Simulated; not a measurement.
**NaAu2: a trial structure relaxed**

Aim: relax a trial structure of NaAu2 and see where it ends.

Method: DFT PBE, scalar-relativistic, plane waves, PAW.

1 further run of the same task is left out (it didn't finish).

## Step 1: The structure to begin with

It takes space group P-3m1 (No. 164, trigonal). Conventional cell: a = 4.683 Å, b = 4.683 Å, c = 18.000 Å, α = 90.00°, β = 90.00°, γ = 120.00°. Na (site symmetry -3m) is surrounded by 6 Au at 3.32 Å. Around Au (site symmetry 3m) lie 3 Na at 3.32 Å.

Structure file:

```cif
data_structure
_symmetry_space_group_name_H-M 'P-3m1'
_symmetry_Int_Tables_number 164
_cell_length_a 4.6830
_cell_length_b 4.6830
_cell_length_c 18.0000
_cell_angle_alpha 90.000
_cell_angle_beta 90.000
_cell_angle_gamma 120.000
_cell_volume 341.87
loop_
_atom_site_label
_atom_site_type_symbol
_atom_site_symmetry_multiplicity
_atom_site_Wyckoff_symbol
_atom_site_fract_x
_atom_site_fract_y
_atom_site_fract_z
_atom_site_occupancy
Na1 Na 1 b 0.00000 0.00000 0.50000 1
Au1 Au 2 d 0.66667 0.33333 0.60663 1
```

A structure generator made this guess: species swapped into a sheet modelled on a layer of MnI2, with Au on the I sites and Na on the Mn sites. The dimensions are guesses.

Only a and b are periodic; c spans vacuum, so the box's volume, pressure and space group aren't properties of the sheet.

## Step 2: Probe: one point on a coarse mesh

The input, input.yaml:

```yaml
crystal:
  lattice:
    - [4.68304545, 0.0, 0.0]
    - [-2.34152273, 4.05563587, 0.0]
    - [0.0, 0.0, 18.0]
  atoms:
    - { symbol: Na, position: [0.0, 0.0, 0.5] }
    - { symbol: Au, position: [0.66666667, 0.33333333, 0.6066318] }
    - { symbol: Au, position: [0.33333333, 0.66666667, 0.3933682] }
  periodic: [true, true, false]
basis:
  ecutwfc: 420
kpoints:
  mp_grid: { grid: [6, 6, 1] }
hamiltonian:
  xc: pbe
scf:
  occupations: { method: gaussian, width: 0.1 }
  lower_state_search: "off"
output:
  forces: true
  stress: true
  eigenvalues: true
```

Launch:

```
$ dft run input.yaml --threads 1 --pin off --max-ram 2048MiB --backend cpu --events-out ev --progress --plain --runs-dir out
```

The log of the run, shortened:

```text
Warning: crystal.periodic: the lattice vector that does not repeat stood 0.000° off the slab's normal, 18.000 Å along it as the deck builds it. The run solves the slab on a vector along the normal, 31.477 Å long, with every atom where it was (on the deck's vector they left 14.16 Å outside [...]
Warning: the atoms were moved onto the symmetric positions of the space group found under crystal.symmetry.tolerance 1.0e-5 (fractional; no operation is sought that the atoms, as they stand in a round, miss by more than twice it, and no atom is moved by as much as it), and the run uses [...]
Warning: RAYON_NUM_THREADS=1 ignored (pool sized by the plan → 1); use --threads N
[...]
Pseudopotentials: kind: paw
Pseudopotential: Na, paw, valence charge 9, recommended cutoff 420 eV (normal), Na.paw
Pseudopotential: Au, paw, valence charge 19, recommended cutoff 420 eV (normal), Au.paw
Functional definition: PBE
[...]
Crystal: 3 atoms, lattice volume = 597.843 Å³
[...]
SCF iter   7: F=-27782.288244 eV  HF=-27782.288244 eV  |F-HF|=1.26e-8  |Δ(HF+E_count)|=   2.74e-7  Δρ=2.48e-6  dr2=4.62e-8  ethr=1.92e-10  ⟨swp⟩=4.7  Hψ=889  notcnv=0
[...]
SCF converged after 7 iterations
an eigenvalue changed by more than its tolerance at an iteration that met the thresholds in force, so the SCF went on 1 time: the last check found none over its tolerance
Free energy (F): -27782.288244 eV
[...]
E sigma→0 (E₀):  -27782.281406 eV
Entropy (-TS):   -0.013676 eV (-4.559 meV/atom)
Fermi energy:    -5.898524 eV
[...]
--- Forces (eV/Å), atoms counted from 1 ---
  atom   1  Na     0.00000000     0.00000000     0.00000000
  atom   2  Au    -0.00000000     0.00000000    -0.35846178
  atom   3  Au     0.00000000    -0.00000000     0.35846178
[...]
--- 2D stress c σ (N/m, compression-positive) ---
       -1.952255       0.000000       0.000000
        0.000000      -1.952255       0.000000
        0.000000       0.000000       0.000000
  P = ½ c Tr σ = -1.9523 N/m
--- Band table (eV; the first three rows and the last of 7) ---
[...]
  ° read free of the cell's end (the report's vacuum.weakly_bound_levels)
```

It took 8.7 s on 1 thread of Arm Neoverse V1, shared host; peak memory 0.61 GiB.

From the probe: largest force 0.36 eV/Å, gap on this mesh none (metal). A cheap, loose relaxation comes first.

(Part 1 of 3 ends here.)
